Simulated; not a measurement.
# TaTi: further runs on a relaxed guess

Aim: for this structure of TaTi, see whether it has a gap, which orbitals make up the states near it and how charge is shared, tighten the relaxation, test it by its phonons and repeat the electronic structure at other levels of theory.

Computed with an electronic-structure code (DFT PBE, scalar-relativistic, plane waves, PAW, unless a step names another level, unless a step's input says otherwise).

1 further run of the same task is left out (set aside as unsound or not needed).

### Step 1. The starting structure

It takes space group Cccm (No. 66, orthorhombic). Conventional cell: a = 2.893 Å, b = 5.121 Å, c = 9.625 Å, α = 90.00°, β = 90.00°, γ = 90.00°. Ti (site symmetry 222) is surrounded by 4 Ta at 2.82 Å and 6 Ti at 2.89 to 2.94 Å. Ta (site symmetry 2/m) has 4 Ti at 2.82 Å and 6 Ta at 2.89 to 2.94 Å as nearest neighbours.

As a file:

```xyz
4
Lattice="1.4465 -2.5604 0.0000 1.4465 2.5604 0.0000 0.0000 0.0000 9.6245" Properties=species:S:1:pos:R:3 pbc="T T T"
Ti    1.4465    0.0000    7.2184
Ti    1.4465    0.0000    2.4061
Ta    0.7233    1.2802    4.8123
Ta    0.7233   -1.2802    0.0000
```

It is the end of an earlier relaxation with the same method, from a generated guess; it is a trial structure. At a tolerance of 0.05 Å it has space group Cccm (No. 66); it has 17.82 Å³/atom, an uncorrected energy of +0.08 eV/atom over the elements.

### Step 2. Static run: bands, density of states and charges

Contents of input.yaml:

```yaml
crystal:
  lattice:
    - [1.4465323194, -2.56041877, 0.0]
    - [1.4465323194, 2.56041877, 0.0]
    - [0.0, 0.0, 9.6245369398]
  atoms:
    - { symbol: Ti, position: [0.5, 0.5, 0.75] }
    - { symbol: Ti, position: [0.5, 0.5, 0.25] }
    - { symbol: Ta, position: [0.0, 0.5, 0.5] }
    - { symbol: Ta, position: [0.5, 0.0, 0.0] }
basis:
  ecutwfc: 420
kpoints:
  mp_grid: { grid: [18, 18, 6] }
  band_path:
    path:
      - [[0.0, 0.0, 0.0], [-0.5, 0.5, 0.0], [-0.32979474, 0.67020526, 0.0]]
      - [[0.32979474, 0.32979474, 0.0], [0.0, 0.0, 0.0], [0.0, 0.0, 0.5], [0.32979474, 0.32979474, 0.5]]
      - [[-0.32979474, 0.67020526, 0.5], [-0.5, 0.5, 0.5], [-0.5, 0.5, 0.0]]
      - [[0.0, 0.0, 0.0], [0.0, 0.5, 0.0], [0.0, 0.5, 0.5], [0.0, 0.0, 0.5], [-0.5, 0.5, 0.5]]
    npoints: 14
hamiltonian:
  xc: pbe
scf:
  occupations: { method: gaussian, width: 0.1 }
  n_extra_bands: 10
output:
  forces: true
  stress: true
  eigenvalues: true
  populations: true
  dos: { projected: true, de: 0.02, nscf_kmesh: { grid: [22, 22, 8] } }
  bader: true
  write_density: true
  write_potential: true
  elf: true
  volumetric_format: npy
```

Started as:

```bash
dft run input.yaml --threads 1 --pin off --max-ram 2560MiB --backend cpu --events-out ev --progress --plain --runs-dir out
```

Standard output (excerpt; [...] marks lines left out):

```text
Warning: RAYON_NUM_THREADS=1 ignored (pool sized by the plan → 1); use --threads N
scf.n_extra_bands = 10 over 25 filled bands (N_el = 50.0): the run solves 35 bands
[...]
Pseudopotentials: kind: paw
Pseudopotential: Ti, paw, valence charge 12, recommended cutoff 420 eV (normal), Ti.paw
Pseudopotential: Ta, paw, valence charge 13, recommended cutoff 420 eV (normal), Ta.paw
Functional definition: PBE
[...]
Crystal: 4 atoms, lattice volume = 71.293 Å³
Basis set: ecut = 420 eV, 1389 PW (Γ), exchange–correlation on 40×40×144 points (8 copies of the dense FFT grid, shifted against one another)
Bands: 35, of which v1, the nominal top of the filled ones, is band 25 counted from 1 (24 counted from 0)
Symmetry: 8 space group operations
[...]
  atom   3  Ta    -0.00000000     0.00000000     0.00000000
  atom   4  Ta     0.00000000     0.00000000     0.00000000
[...]
--- Stress (GPa, compression-positive) ---
        0.032895       0.000000       0.000000
        0.000000       0.005867       0.000000
        0.000000       0.000000       0.003195
  P = ⅓ Tr σ = 0.0140 GPa (0.140 kbar)
--- Band table (eV; the first three rows and the last of 364) ---
[...]
--- Löwdin populations: 4 sites ---
  site symbol       q [e]
     0     Ti     11.7044
     1     Ti     11.7044
     2     Ta     13.0909
     3     Ta     13.0909
  spilling = 0.008189 (of n_electrons = 50.000000)
--- Bader charges: 4 sites ---
  site symbol  charge [e]  shift [e]
     0     Ti      0.6152     0.0025
     1     Ti      0.6152     0.0025
     2     Ta     -0.6152     0.0025
     3     Ta     -0.6152     0.0025
  estimated error of the sums over rays = 6.1e-4 e
```

It took 90 s on 1 thread of Intel Xeon 6975P-C (Granite Rapids), shared host; peak memory 1.3 GiB.

Per atom:

```csv
atom,Löwdin electrons,Bader charge (e),Bader volume (Å³)
Ti1,11.70,+0.62,13.8
Ti2,11.70,+0.62,13.8
Ta3,13.09,-0.62,21.9
Ta4,13.09,-0.62,21.9
```

The Löwdin counts miss 0.41 of the 50 electrons, which the atomic orbitals do not span, so they are no charges.

bands.tsv at the labelled points (eV, zero at the Fermi level; the bands nearest the Fermi level):

```
point  band 21  band 22  band 23  band 24  band 25  band 26  band 27  band 28
    Γ    -0.76    -0.08     0.17     0.58     0.79     0.80     1.11     1.34
    Y    -1.71    -1.52    -1.12    -0.88    -0.58     0.17     1.44     1.90
   C0    -1.55    -1.39    -1.35    -1.13    -0.71    -0.33     0.51     0.53
   Σ0    -1.55    -1.39    -1.35    -1.13    -0.71    -0.33     0.51     0.53
    Γ    -0.76    -0.08     0.17     0.58     0.79     0.80     1.11     1.34
    Z    -0.20    -0.20     0.08     0.08     0.68     0.68     1.45     1.45
   A0    -1.51    -1.51    -1.31    -1.31    -0.55    -0.55     0.49     0.49
   E0    -1.51    -1.51    -1.31    -1.31    -0.55    -0.55     0.49     0.49
    T    -1.44    -1.44    -1.04    -1.04     0.61     0.61     0.88     0.88
    Y    -1.71    -1.52    -1.12    -0.88    -0.58     0.17     1.44     1.90
    Γ    -0.76    -0.08     0.17     0.58     0.79     0.80     1.11     1.34
    S    -2.21    -1.50    -1.07    -0.19     0.38     0.85     0.94     1.93
    R    -1.61    -1.35    -1.11    -1.07     0.56     0.99     1.01     1.28
    Z    -0.20    -0.20     0.08     0.08     0.68     0.68     1.45     1.45
    T    -1.44    -1.44    -1.04    -1.04     0.61     0.61     0.88     0.88
```

Counts of states by energy window (eV from the Fermi level), total and by projection:

| from | to | total | Ti 4s | Ti 3d | Ta 6s | Ta 5d |
| --- | --- | --- | --- | --- | --- | --- |
| -7 | -6 | 0.26 | 0.08 | 0.00 | 0.14 | 0.01 |
| -6 | -5 | 0.50 | 0.13 | 0.01 | 0.29 | 0.03 |
| -5 | -4 | 0.72 | 0.18 | 0.05 | 0.35 | 0.09 |
| -4 | -3 | 2.28 | 0.45 | 0.34 | 0.45 | 0.95 |
| -3 | -2 | 3.74 | 0.38 | 0.93 | 0.21 | 2.11 |
| -2 | -1 | 4.41 | 0.10 | 1.64 | 0.11 | 2.40 |
| -1 | 0 | 6.12 | 0.12 | 2.88 | 0.16 | 2.64 |
| 0 | 1 | 4.51 | 0.19 | 2.47 | 0.10 | 1.32 |
| 1 | 2 | 4.10 | 0.04 | 2.53 | 0.05 | 1.35 |

The solved bands begin to run out at 2.5 eV, so nothing above is shown.

A further 32 or so states lie below the table's range.

The maps below are laid out on this run's own conventional cell (a, b, c = 2.893, 5.121, 9.625 Å).

Density in a lattice plane of the grid's cell (edges 2.89 and 9.62 Å, at 0.000 of the third edge), which holds Ti.

Values in e/Å³, 12 rows by 6 columns:
```
 0.21  0.22  0.25  0.26  0.25  0.22
 0.17  0.20  0.56  1.33  0.56  0.20
 0.18  0.49  5.58 10.11  5.58  0.49
 0.17  0.20  0.56  1.34  0.56  0.20
 0.21  0.22  0.25  0.26  0.25  0.22
 0.28  0.30  0.31  0.29  0.31  0.30
 0.21  0.22  0.25  0.26  0.25  0.22
 0.17  0.20  0.56  1.34  0.56  0.20
 0.18  0.49  5.58 10.11  5.58  0.49
 0.17  0.20  0.56  1.33  0.56  0.20
 0.21  0.22  0.25  0.26  0.25  0.22
 0.28  0.30  0.31  0.29  0.31  0.30
```
Columns run along the first of these edges and rows up along the second, over one cell in 6 and 12 even steps from the bottom left corner. Atoms in the plane (fractional): Ti at (0.50, 0.75), Ti at (0.50, 0.25).

ELF in the same plane.

Ten even steps from '0' (0.00) to '9' (0.64):
```
55566655
77777777
75224225
42499942
32770772
42499942
75224225
77777777
55566655
44444444
55566655
77777777
75224225
42499942
32770772
42499942
75224225
77777777
55566655
44444444
```
Columns run along the first of these edges and rows up along the second, over one cell in 8 and 20 even steps from the bottom left corner. Atoms in the plane (fractional): Ti at (0.50, 0.75), Ti at (0.50, 0.25).

Both are smooth fields of the valence electrons: close to the nuclei they are not physical.

The highest ELF values outside the cores: 0.59 between the atoms, 1.8 Å from Ta.

### Step 3. Variant: ecutwfc 450 eV, chi_scale 0.3

Contents of input.yaml:

```yaml
crystal:
  lattice:
    - [1.4465323194, -2.56041877, 0.0]
    - [1.4465323194, 2.56041877, 0.0]
    - [0.0, 0.0, 9.6245369398]
  atoms:
    - { symbol: Ti, position: [0.5, 0.5, 0.75] }
    - { symbol: Ti, position: [0.5, 0.5, 0.25] }
    - { symbol: Ta, position: [0.0, 0.5, 0.5] }
    - { symbol: Ta, position: [0.5, 0.0, 0.0] }
basis:
  ecutwfc: "450 eV"
kpoints:
  mp_grid: { grid: [18, 18, 6] }
hamiltonian:
  xc: pbe
scf:
  occupations: { method: gaussian, width: 0.1 }
  initial_density: { chi_scale: 0.3 }
output:
  forces: true
  eigenvalues: true
  stress: true
```

Started as:

```bash
dft run input.yaml --threads 1 --pin off --max-ram 2560MiB --backend cpu --events-out ev --progress --plain --runs-dir out
```

Standard output (excerpt; [...] marks lines left out):

```text
Warning: RAYON_NUM_THREADS=1 ignored (pool sized by the plan → 1); use --threads N
[...]
Pseudopotentials: kind: paw
Pseudopotential: Ti, paw, valence charge 12, recommended cutoff 420 eV (normal), Ti.paw
Pseudopotential: Ta, paw, valence charge 13, recommended cutoff 420 eV (normal), Ta.paw
Functional definition: PBE
[...]
Crystal: 4 atoms, lattice volume = 71.293 Å³
[...]
--- Forces (eV/Å), atoms counted from 1 ---
  atom   1  Ti     0.00000000     0.00000000     0.00000000
  atom   2  Ti    -0.00000000    -0.00000000    -0.00000000
  atom   3  Ta    -0.00000000     0.00000000    -0.00000000
  atom   4  Ta     0.00000000    -0.00000000     0.00000000
[...]
--- Stress (GPa, compression-positive) ---
        0.030804       0.000000       0.000000
        0.000000       0.003972       0.000000
        0.000000       0.000000       0.000046
  P = ⅓ Tr σ = 0.0116 GPa (0.116 kbar)
--- Band table (eV; the first three rows and the last of 364) ---
[...]
```

Wall time 28 s (1 thread of Intel Xeon 6975P-C (Granite Rapids), shared host); peak memory 0.85 GiB.

```csv
run,ending,energy change,pressure (GPa),gap (eV),force (eV/Å),cycles,time
step 2,converged,0,0.0,0.00,0.00,6,90 s
variant,converged,-0.3 meV/atom,0.0,0.00,0.00,7,28 s
```

Changing the cutoff and start hardly moves the energy: -0.3 meV/atom.

(Continued in part 2 of 3.)
